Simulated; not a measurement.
# Cr2C: from a guess to a relaxed structure, part 2 of 2

Where does this trial cell of Cr2C go when cell and atoms are let free?

DFT PBE, scalar-relativistic, plane waves, PAW. The steps go on from the part before.

## (4) Relaxation on the finer mesh

The end of the coarse run is the new start.

File input.yaml:

```yaml
crystal:
  lattice:
    - [2.8144831538, -2.9e-09, 0.0]
    - [-1.4072415743, 2.4374139112, 0.0]
    - [0.0, 0.0, 27.99067816]
  atoms:
    - { symbol: Cr, position: [0.3333333333, 0.6666666667, 0.2664847301], spin: 0.43 }
    - { symbol: Cr, position: [0.6666666667, 0.3333333333, 0.3408603261], spin: 0.43 }
    - { symbol: C, position: [0.0, 0.0, 0.3036725281] }
  periodic: [true, true, false]
basis:
  ecutwfc: 420
kpoints:
  mp_grid: { grid: [18, 18, 1] }
hamiltonian:
  xc: pbe
scf:
  occupations: { method: gaussian, width: 0.1 }
output:
  forces: true
  stress: true
  eigenvalues: true
  populations: true
  write_density: true
  write_potential: true
  elf: true
  volumetric_format: npy
magnetization:
  spin_polarized: true
relax:
  adjacent_minimum: "off"
  f_tol: 0.01
  max_steps: 80
  cell: { stress_2d_tol: 0.02 }
```

Run with:

```console
$ dft run input.yaml --threads 1 --pin off --max-ram 2560MiB --backend cpu --events-out ev --progress --plain --runs-dir out
```

Output:

```text
Warning: RAYON_NUM_THREADS=1 ignored (pool sized by the plan → 1); use --threads N
Engine: dft, aarch64-unknown-linux-gnu
Pseudopotentials: kind: paw
Pseudopotential: Cr, paw, valence charge 14, recommended cutoff 420 eV (normal), Cr.paw
Pseudopotential: C, paw, valence charge 4, recommended cutoff 420 eV (normal), C.paw
Functional definition: PBE
  parameter kappa = 0.804
  parameter beta = 0.06672455060314922
  exchange = pbe_x(kappa = kappa, mu = beta*pi^2/3)
  correlation = pbe_c(beta = beta)
Crystal: 3 atoms, lattice volume = 192.018 Å³
Basis set: ecut = 420 eV, 3777 PW (Γ), exchange–correlation on 40×40×384 points (8 copies of the dense FFT grid, shifted against one another)
Bands: 21, of which v1, the nominal top of the filled ones, is band 16 counted from 1 (15 counted from 0)
Symmetry: 12 space group operations
Space group: P-3m1 (ITA 164), of the structure as read, at distance tolerance 5.8e-5 Å
Magnetic group: BNS 164.85 (UNI 1315), of the structure as read, at distance tolerance 5.8e-5 Å
k-points: 37 of 324
Non-local potential: Cr, projectors of the file, l = 0: 3, l = 1: 2, l = 2: 3, l = 3: 1
Non-local potential: C, projectors of the file, l = 0: 2, l = 1: 2, l = 2: 1
PAW form: soft (Blöchl's): semilocal exchange-correlation on the pseudo side does not see the compensation charge
PAW one-centre angular grid: Cr, 590 points (default); XC on 64 Gauss nodes
PAW one-centre angular grid: C, 110 points (default); XC on 64 Gauss nodes
Initial density: superposition of atomic densities (neutral atoms: chi_scale 0, normalization atom)
Starting moments: Σ|m| = 0.86 μB on 2 of 3 sites
Initial wavefunctions: pseudopotential atomic-orbital guess
Functional: x = pbe(κ = 0.804, μ = 0.2195149727645171), c = pbe(β = 0.06672455060314922)
SCF iter   1: F=—  HF=-7013.744306 eV  |F-HF|=—  |Δ(HF+E_count)|=         —  Δρ=5.99e-2 (↑5.99e-2 ↓5.72e-2)  dr2=3.62e1  dr2_m=1.30e-2  M=0.673 μB ∫|m|=0.691 μB  β_m=0.30  ethr=3.10e-3  ⟨swp⟩=12.9  Hψ=12772  notcnv=0
Mixer restart at iter 1: flushing history
preconditioner: auto → LDOS  [metal: Δε(μ)=0.019 eV  Ē_g=7.423 eV  σ=0.100 eV  W_gap=0.11  n_scr=18 (ndim 8)  ℏωp=10.7 eV  f_vac=0.759  D(μ)=3.07/eV (n_scr^D=14)]
spin=Collinear: LDOS preconditioning applied to the charge; magnetization (m = ρ↑ − ρ↓) channel mixes plain (no charge-response kernel on spin).
SCF iter   2: F=—  HF=-7005.885693 eV  |F-HF|=—  |Δ(HF+E_count)|=    7.86e0  Δρ=2.49e-2 (↑2.39e-2 ↓2.49e-2)  dr2=6.69e0  dr2_m=2.77e-3  M=0.734 μB ∫|m|=0.763 μB  β_m=0.40  ethr=3.10e-3  ⟨swp⟩=4.5  Hψ=4856  notcnv=0  defer=29
SCF iter   3: F=—  HF=-7004.208177 eV  |F-HF|=—  |Δ(HF+E_count)|=    1.68e0  Δρ=5.84e-3 (↑5.84e-3 ↓5.20e-3)  dr2=1.03e-1  dr2_m=2.97e-3  M=0.750 μB ∫|m|=0.794 μB  β_m=0.56  ethr=3.10e-3  ⟨swp⟩=4.5  Hψ=4665  notcnv=0  defer=25
SCF iter   4: F=—  HF=-7004.228395 eV  |F-HF|=—  |Δ(HF+E_count)|=         —  Δρ=3.95e-3 (↑1.70e-3 ↓3.95e-3)  dr2=5.19e-2  dr2_m=5.69e-3  M=0.830 μB ∫|m|=0.885 μB  β_m=0.56  ethr=3.22e-4  ⟨swp⟩=3.4  Hψ=4458  notcnv=0  defer=21
SCF iter   5: F=—  HF=-7004.223566 eV  |F-HF|=—  |Δ(HF+E_count)|=   4.83e-3  Δρ=1.99e-3 (↑1.99e-3 ↓1.52e-3)  dr2=2.00e-3  dr2_m=4.87e-3  M=0.875 μB ∫|m|=0.939 μB  β_m=0.78  ethr=1.62e-4  ⟨swp⟩=3.0  Hψ=3003  notcnv=0  defer=21
SCF iter   6: F=—  HF=-7004.225768 eV  |F-HF|=—  |Δ(HF+E_count)|=   2.20e-3  Δρ=8.18e-4 (↑4.31e-4 ↓8.18e-4)  dr2=5.16e-4  dr2_m=6.31e-4  M=0.911 μB ∫|m|=0.989 μB  β_m=0.89  ethr=6.24e-6  ⟨swp⟩=4.1  Hψ=3674  notcnv=0  defer=21
SCF iter   7: F=—  HF=-7004.225998 eV  |F-HF|=—  |Δ(HF+E_count)|=   2.29e-4  Δρ=2.62e-4 (↑2.62e-4 ↓1.47e-4)  dr2=4.23e-4  dr2_m=1.65e-5  M=0.935 μB ∫|m|=1.022 μB  β_m=0.78  ethr=1.61e-6  ⟨swp⟩=3.5  Hψ=3575  notcnv=0  defer=21
SCF iter   8: F=—  HF=-7004.225924 eV  |F-HF|=—  |Δ(HF+E_count)|=   7.38e-5  Δρ=9.51e-5 (↑9.51e-5 ↓3.36e-5)  dr2=2.39e-5  dr2_m=4.40e-6  M=0.935 μB ∫|m|=1.023 μB  β_m=0.84  ethr=1.32e-6  ⟨swp⟩=3.3  Hψ=3019  notcnv=0  defer=21
SCF iter   9: F=—  HF=-7004.225928 eV  |F-HF|=—  |Δ(HF+E_count)|=   4.69e-6  Δρ=3.21e-5 (↑1.57e-5 ↓3.21e-5)  dr2=3.16e-6  dr2_m=3.72e-7  M=0.937 μB ∫|m|=1.026 μB  β_m=0.82  ethr=7.48e-8  ⟨swp⟩=3.8  Hψ=3606  notcnv=0  defer=21
SCF iter  10: F=—  HF=-7004.225929 eV  |F-HF|=—  |Δ(HF+E_count)|=   2.91e-7  Δρ=5.85e-6 (↑5.32e-6 ↓5.85e-6)  dr2=6.22e-8  dr2_m=4.90e-8  M=0.938 μB ∫|m|=1.027 μB  β_m=0.91  ethr=9.89e-9  ⟨swp⟩=3.5  Hψ=3291  notcnv=0  defer=21
SCF iter  11: F=—  HF=-7004.225929 eV  |F-HF|=—  |Δ(HF+E_count)|=   2.47e-7  Δρ=1.58e-6 (↑1.58e-6 ↓1.51e-6)  dr2=6.66e-9  dr2_m=3.14e-9  M=0.939 μB ∫|m|=1.027 μB  β_m=0.96  ethr=1.94e-10  ⟨swp⟩=3.7  Hψ=3614  notcnv=0  defer=21
SCF iter  12: F=-7004.225929 eV  HF=-7004.225929 eV  |F-HF|=2.26e-9  |Δ(HF+E_count)|=   1.67e-8  Δρ=4.21e-7 (↑3.24e-7 ↓4.21e-7)  dr2=3.41e-10  dr2_m=1.14e-10  M=0.939 μB ∫|m|=1.027 μB  ethr=2.08e-11  ⟨swp⟩=16.3  Hψ=16903  notcnv=0
SCF 1 converged in 12 iterations: F = -7004.225929 eV  dr2 = 3.41e-10
relax step   1: F+E_penalty+E_count = -7004.22592895 eV  Δ(F+E_penalty+E_count) = +0.000e0 eV  max|allowed force component| = 2.445e-2 eV/Å  Δτ_max = 0.0000 Å  P = +0.255 N/m  Ω = 192.018 Å³  fix = [c, alpha, beta]  reactions: c +0.000 N/m  (12 SCF iters, dr2 threshold 1.00e-7 eV, accepted)
[... 16 lines left out ...]
relax step   2: F+E_penalty+E_count = -7004.22605250 eV  Δ(F+E_penalty+E_count) = -1.236e-4 eV  max|allowed force component| = 1.479e-2 eV/Å  Δτ_max = 0.0019 Å  P = +0.115 N/m  Ω = 192.387 Å³  energy of the carried Pulay correction = -1.021e-4 eV  fix = [c, alpha, beta]  reactions: c +0.000 N/m  (6 SCF iters, dr2 threshold 1.12e-7 eV, accepted)
[... 11 lines left out ...]
relax step   3: F+E_penalty+E_count = -7004.22603057 eV  Δ(F+E_penalty+E_count) = +2.193e-5 eV  max|allowed force component| = 6.694e-4 eV/Å  Δτ_max = 0.0021 Å  P = +0.002 N/m  Ω = 192.737 Å³  energy of the carried Pulay correction = -1.989e-4 eV  fix = [c, alpha, beta]  reactions: c +0.000 N/m  (6 SCF iters, dr2 threshold 2.25e-8 eV, accepted)
[... 13 lines left out ...]
relax step   4: F+E_penalty+E_count = -7004.22623978 eV  Δ(F+E_penalty+E_count) = -2.092e-4 eV  max|allowed force component| = 5.744e-4 eV/Å  Δτ_max = 0.0000 Å  P = +0.007 N/m  Ω = 192.737 Å³  fix = [c, alpha, beta]  reactions: c +0.000 N/m  stress off target by 7.12e-3 N/m on what of the cell is left free  SCF on the basis re-selected at this cell (its energy is not comparable with the rows above)  (9 SCF iters)
basis re-selected at this cell: Δ(F+E_penalty+E_count) = -2.092e-4 eV, ΔP = +0.005 N/m vs the last step (what re-selecting the basis moved, of the pressure what is left beyond the Pulay correction that the steps carried, after the strain that the cell walked since its last selection, with what the two solves' SCF thresholds leave and, on support functions, any second-order correction that the steps lacked; it is no measure of the basis error at this ecutwfc). This SCF's stress stands 7.12e-3 N/m from its target on what of the cell is left free (relax.cell.stress_2d_tol is 2.00e-2 N/m) and its largest allowed force component is 5.74e-4 eV/Å (relax.f_tol is 1.00e-2 eV/Å): within both
WARN: The output density's exchange-correlation potential varies sharply where the density is thin. Do not read a vacuum level from v_tot or v_xc, or from such a field of the output density. On a cell that repeats whose density bears no net charge and no dipole along the vacuum's axis use v_es (v_loc + v_h of the components); under efield.dipole_correction with no amplitude use v_es + v_field, which holds any external_charges[].barrier, or the levels of the report's work_function block, which leave it out; under a non-zero efield.amplitude the vacuum is tilted and has no level; on a cell that repeats and bears such a dipole with no correction it is tilted too, and efield.dipole_correction with no amplitude gives each side of its ramp a level where efield: is served; in a cell that repeats whose density bears a net charge (total_charge, or a fill off its count) it is curved and has none; of a slab under crystal.periodic whose density bears no net charge use v_es, which has a level on each side, short of where the two are joined; of another it falls or rises all the way out and has none; of a slab beside external_charges read slab_vacuum_level instead, which it has where they leave it neutral. The grid or the basis barely resolves most such structure, and the values can differ between equally converged runs; as a rule a tighter scf.convergence.dr2_threshold does not remove it. Where the density itself ripples (under the LDA too) a higher basis.ecutwfc lessens it. The files hold the spikes' plane waves up to the density's cutoff. Files: v_tot_of_output_density and the like, and their columns of v_z.tsv (output.write_potential); v_xc_of_output_density and the like, and their columns of v_comp_z.tsv (output.write_potential_components). Measured: with its Gaussian average of σ = 0.25 Å subtracted twice, the exchange-correlation potential is over 0.1 eV at 29 of the grid points where the equally averaged density (valence and model cores) is under 1e-3 e/Å³, and 0.380 eV at the most among them, at an averaged density of 4.9e-9 e/Å³. The input density's (outcome.potential() and, of a run that writes arrays, v_tot and v_xc) is over 0.1 eV, so measured, at 9 points of its own thin density, 0.140 eV at the most. See output.write_potential in the manual, Limitations
an SCF from antiferromagnetic starting moments (-2.00, 2.00, 0.00 Bohr magnetons, atom by atom) was not made, so that it is not known whether that order lies lower: the deck asks for what bars it, or types moments that do (magnetization.spin_polarized, in the input reference, names some of the keys), or the run goes by scf.lower_state_search: light, the default, which as a rule tries one only behind a close that has lost an order of both signs, or on which an open d or half-filled 4f shell of a PAW file has lost a moment that was set nearer to Hund's than to what is left; or, under a Hubbard U, one that names an f shell that the input leaves bare beside given moments, or a larger moment for a shell of low spin that is given one. standard, with a start from the atoms, tries one behind each close (in a relaxation, ahead of its steps or at their end). To set out from that order, type those moments (crystal.atoms[].spin; where shells were raised to Hund's moment, beside crystal.symmetry.detect: false) under scf.lower_state_search: light. The bands of the close that named these starting moments, or of the one ahead of a search that led to it (under cold or Methfessel-Paxton smearing those of the Gaussian ahead of it) read a cost of +37.26 meV for the turn to them, carried on from a small turn (+37.26 by the pairs of d shells alone)
SCF converged after 9 iterations
Magnetization: 0.9388 μB (16.4694 up, 15.5306 down)
Absolute magnetization: 1.0270 μB (∫|ρ↑−ρ↓|, with the PAW one-centre terms)
Spin contamination: 0.0064 ħ² per cell (⟨S²⟩ above its minimum at these occupations)
Per-site moments (μB) at R_I (Å): [(0.38570065667843123, 0.7962047276306243), (0.385700656678431, 0.7962047276306241), (-0.031122595907872978, 0.7962047276306241)]
Free energy (F): -7004.226240 eV
Harris-Foulkes:  -7004.226240 eV  (|F-HF|=7.28e-12)
Internal energy: -7004.211552 eV  (E = F + TS)
E sigma→0 (E₀):  -7004.218896 eV
Entropy (-TS):   -0.014687 eV (-4.896 meV/atom)
Fermi energy:    -4.772870 eV
--- Per-component energies (eV) ---
  E_band       = -1023.573792
  E_kinetic    = 776.440071
  E_local      = -80618.225252  (includes V_loc(G=0)·N_el)
  E_nonlocal   = 185.954243
  E_hartree    = 39766.788118
  E_xc         = -326.870946
  E_vxc        = -415.173212  (∫ρ·V_xc dr)
  E_paw        = -2489.621107  (= ΣΔE_a)
  E_vpaw       = -486.146392  (= ΣTr[D̂ρ^β])
  E_aug_tail   = 0.000749  (compensation charges beyond the density's cutoff)
  E_ewald      = 35701.322572
  E_smearing   = -0.014687  (= −TS)
  E_closure    = -0.000000  (closes the sum)
  Σ components = -7004.226240   (vs F -7004.226240, Δ=0.00e0)
--- Forces (eV/Å), atoms counted from 1 ---
  atom   1  Cr     0.00000000    -0.00000000    -0.00057444
  atom   2  Cr    -0.00000000     0.00000000     0.00057444
  atom   3  C      0.00000000     0.00000000     0.00000000
  max |Σ_I F_I| component: 5.55e-17 eV/Å
--- 2D stress c σ (N/m, compression-positive) ---
        0.007118      -0.000000      -0.000000
        0.000000       0.007118       0.000000
       -0.000000       0.000000       0.000000
  P = ½ c Tr σ = 0.0071 N/m
--- Band table (eV; the first three rows and the last of 74) ---
  k-point 0 ↑: bands = ["-76.9403", "-76.8706", "-48.5765", "-48.2268", "-48.1073", "-48.1073", "-48.0557", "-48.0557", "-18.0923", "-11.6835", "-9.0267", "-9.0267", "-6.0677", "-5.9743", "-5.9743", "-5.6673", "-5.5100", "-5.0810", "-5.0810", "-4.1679", "-4.1679"]
  k-point 1 ↑: bands = ["-76.9386", "-76.8699", "-48.5739", "-48.2298", "-48.1145", "-48.1108", "-48.0631", "-48.0564", "-18.0427", "-11.6087", "-9.1279", "-9.0180", "-6.1225", "-6.0741", "-5.9363", "-5.6233", "-5.4706", "-5.0836", "-5.0638", "-4.1480", "-4.0771"]
  k-point 2 ↑: bands = ["-76.9339", "-76.8679", "-48.5663", "-48.2403", "-48.1337", "-48.1204", "-48.0842", "-48.0587", "-17.8983", "-11.3915", "-9.4012", "-8.9971", "-6.3658", "-6.1110", "-5.8288", "-5.7252", "-5.3676", "-5.0683", "-4.9239", "-4.1004", "-3.8073"]
  k-point 36 ↓: bands = ["-76.3729", "-76.3729", "-47.9329", "-47.9329", "-47.9300", "-47.7831", "-47.6980", "-47.6980", "-15.9993", "-10.5338", "-10.5338", "-8.9973", "-6.0357", "-5.9630", "-5.9630", "-4.6672", "-3.9385", "-3.9385", "-2.5209", "-2.5209", "-1.3656"]
--- Relaxed structure (3 steps of the walk, 3 accepted, 1 SCFs on fresh bases) ---
  F+E_penalty+E_count = -7004.22623978 eV   max|allowed force component| = 5.744e-4 eV/Å   (the final SCF, on the basis selected at the relaxed cell)
  cell:  # Å, volume = 192.7366 Å³
    - [2.8197468342245497, -2.9566298913520595e-9, 1.340528619963815e-131]
    - [-1.4098734145517584, 2.441972392157523, -2.5799729620000625e-131]
    - [1.3331863454225799e-130, -2.193063725395584e-130, 27.99067816]
  atoms:
    - { symbol: Cr, position: [0.3333333333333333, 0.6666666666666667, 0.2666252888601174] }
    - { symbol: Cr, position: [0.6666666666666666, 0.33333333333333337, 0.34071976733988274] }
    - { symbol: C, position: [9.161063515075457e-35, 6.584608447693039e-35, 0.30367252810000006] }
--- Löwdin populations: 3 sites ---
  site symbol       q [e]    m [muB]
     0     Cr     13.5827     0.5015
     1     Cr     13.5827     0.5015
     2      C      4.6597    -0.0605
  spilling = 0.005466 (of n_electrons = 32.000000)
```

It took 88 s on 1 thread of Arm Neoverse V2, shared host; peak memory 0.59 GiB.

Step by step:

```
step  energy from step 1 (eV/cell)  largest force component (eV/Å)  area (Å²)
   1                        0.0000                          0.0244      6.860
   2                       -0.0001                          0.0148      6.873
   3                       -0.0001                          0.0007      6.886
   4                       -0.0003                          0.0006      6.886
```

Step 1 is the start. The plane-wave basis is chosen anew at step 4, where the geometry repeats and the energy can jump.

```
                                                before           after
                                 a (Å)           2.814           2.820
                                 b (Å)           2.814           2.820
                                 γ (°)           120.0           120.0
                        area (Å²/atom)            2.29            2.30
thickness between outermost nuclei (Å)            2.08            2.07
                 shortest distance (Å)           1.930           1.930
                           layer group  p-3m1 (No. 72)  p-3m1 (No. 72)
```

Site by site:

```
atom  moment in the atom's sphere (μB)  Löwdin electrons
 Cr1                              0.39             13.58
 Cr2                              0.39             13.58
  C3                             -0.03              4.66
```

The Löwdin counts miss 0.17 of the 32 electrons, which the atomic orbitals do not span, so they are no charges.

Density in a lattice plane of the grid's cell (edges 2.82 and 27.99 Å, at 0.000 of the third edge), which holds C.

Ten even steps from '0' (0.00 e/Å³) to '9' (1.74 e/Å³):
```
000000
000000
000000
000000
000000
000000
000000
000000
000000
000000
000000
000000
112421
983238
111211
000000
000000
000000
000000
000000
```
Columns run along the first of these edges and rows up along the second, over one cell in 6 and 20 even steps from the bottom left corner. Atoms in the plane (fractional): C at (0.00, 0.30).

ELF in the same plane.

Values, 12 rows by 6 columns:
```
0.00 0.00 0.00 0.00 0.00 0.00
0.00 0.00 0.00 0.00 0.00 0.00
0.00 0.00 0.00 0.00 0.00 0.00
0.00 0.00 0.00 0.00 0.00 0.00
0.00 0.00 0.00 0.00 0.00 0.00
0.00 0.00 0.00 0.00 0.00 0.00
0.27 0.23 0.16 0.13 0.16 0.23
0.73 0.54 0.15 0.17 0.15 0.54
0.46 0.32 0.16 0.21 0.16 0.32
0.08 0.07 0.05 0.05 0.05 0.07
0.00 0.00 0.00 0.00 0.00 0.00
0.00 0.00 0.00 0.00 0.00 0.00
```
Columns run along the first of these edges and rows up along the second, over one cell in 6 and 12 even steps from the bottom left corner. Atoms in the plane (fractional): C at (0.00, 0.30).

Both are smooth fields of the valence electrons: close to the nuclei they are not physical.

Spin density (up less down) in a lattice plane of the grid's cell (edges 2.82 and 27.99 Å, at 0.000 of the third edge), which holds C.

Values in e/Å³, 12 rows by 6 columns:
```
 0.00  0.00  0.00  0.00  0.00  0.00
 0.00  0.00  0.00  0.00  0.00  0.00
 0.00  0.00  0.00  0.00  0.00  0.00
 0.00  0.00  0.00  0.00  0.00  0.00
 0.00  0.00  0.00  0.00  0.00  0.00
 0.00  0.00  0.00  0.00  0.00  0.00
 0.00  0.00  0.00  0.00  0.00  0.00
-0.01  0.00  0.01  0.02  0.01  0.00
 0.00  0.01  0.02  0.03  0.02  0.01
 0.00  0.00  0.00  0.00  0.00  0.00
 0.00  0.00  0.00  0.00  0.00  0.00
 0.00  0.00  0.00  0.00  0.00  0.00
```
Columns run along the first of these edges and rows up along the second, over one cell in 6 and 12 even steps from the bottom left corner. Atoms in the plane (fractional): C at (0.00, 0.30).

Maxima of ELF outside the ion cores: 0.76 beside C, off the lines to its neighbours, 0.7 Å from C; 0.75 in the shell around C, 0.7 Å from C; 0.54 between the atoms, 1.8 Å from Cr.

## (5) Summary of results

This closing draws on all 2 parts. Changes of volume or cell count from the first structure of part 1.

```
                              quantity                                 value
symmetry at the end (tolerance 0.05 Å)            layer group p-3m1 (No. 72)
                          relaxed cell  a = 2.820 Å, b = 2.820 Å, γ = 120.0°
                                  area                          2.30 Å²/atom
    thickness between outermost nuclei                                2.07 Å
              energy over the elements                         +0.74 eV/atom
                       gap on the mesh                          none (metal)
                          total moment                          0.94 μB/cell
```

In words: The layer group p-3m1 (No. 72) is kept, and the area per atom grows by 3.7 % from the first guess. With a positive formation energy it can't be a ground state. No finished test with a distortion of lower symmetry is shown, so the end may be a saddle point. Other magnetic orders were not searched.
